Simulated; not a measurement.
# RbLuSe2: the cost of one run

Computed with an electronic-structure code (DFT PBE, scalar-relativistic, plane waves, PAW, unless a step's input says otherwise).

40 further runs of the same task are left out: 40 set aside as unsound or not needed.

## 1. Starting point

The structure is trigonal, space group R-3m (No. 166). Conventional cell: a = 4.169 Å, b = 4.169 Å, c = 23.929 Å, α = 90.00°, β = 90.00°, γ = 120.00°. Rb (site symmetry -3m) has 6 Se at 3.44 Å as nearest neighbours. Around Lu (site symmetry -3m) lie 6 Se at 2.86 Å. Se (site symmetry 3m) has 3 Lu at 2.86 Å and 3 Rb at 3.44 Å as nearest neighbours.

Structure file:

```
CELL_PARAMETERS angstrom
2.08444 1.20345 7.97639
-2.08444 1.20345 7.97639
0.00000 -2.40690 7.97639
ATOMIC_POSITIONS crystal
Rb 0.50000 0.50000 0.50000
Lu 0.00000 0.00000 0.00000
Se 0.26915 0.26915 0.26915
Se 0.73085 0.73085 0.73085
```

It is the result of an earlier relaxation at this level (volume 30.01 Å³/atom; gap on the mesh: 2.02 eV).

## 2. What is varied

The energy is mapped over volume and the cell's shape.

First coordinate, volume per atom: 9 values from 26.41 to 33.62 Å³. Second coordinate, c/a of the conventional cell: 9 values from 5.298 to 6.219.

Nothing else is relaxed (fractional coordinates fixed). Energies count from the relaxed crystal. Points are written as (first, second).

## 3. Point (27.31 Å³, 5.856)

File input.yaml:

```yaml
crystal:
  lattice:
    - [2.0064703369, 1.1584361891, 7.8335277246]
    - [-2.0064703369, 1.1584361891, 7.8335277246]
    - [0.0, -2.3168723782, 7.8335277246]
  atoms:
    - { symbol: Rb, position: [0.5, 0.5, 0.5] }
    - { symbol: Lu, position: [0.0, 0.0, 0.0] }
    - { symbol: Se, position: [0.2691517632, 0.2691517632, 0.2691517632] }
    - { symbol: Se, position: [0.7308482368, 0.7308482368, 0.7308482368] }
basis:
  ecutwfc: 420
kpoints:
  mp_grid: { grid: [9, 9, 9] }
hamiltonian:
  xc: pbe
scf:
  occupations: { method: gaussian, width: 0.05 }
output:
  forces: true
  stress: true
  eigenvalues: true
```

Started as:

```console
dft run input.yaml --threads 4 --pin off --max-ram 10240MiB --backend cpu --events-out ev --progress --plain --runs-dir out
```

What time and memory should one allow on 4 threads of Intel Xeon Platinum 8259CL at 2.50GHz (Skylake/Cascade Lake), shared host?

About 5.5 s, with a peak of 0.68 GiB.
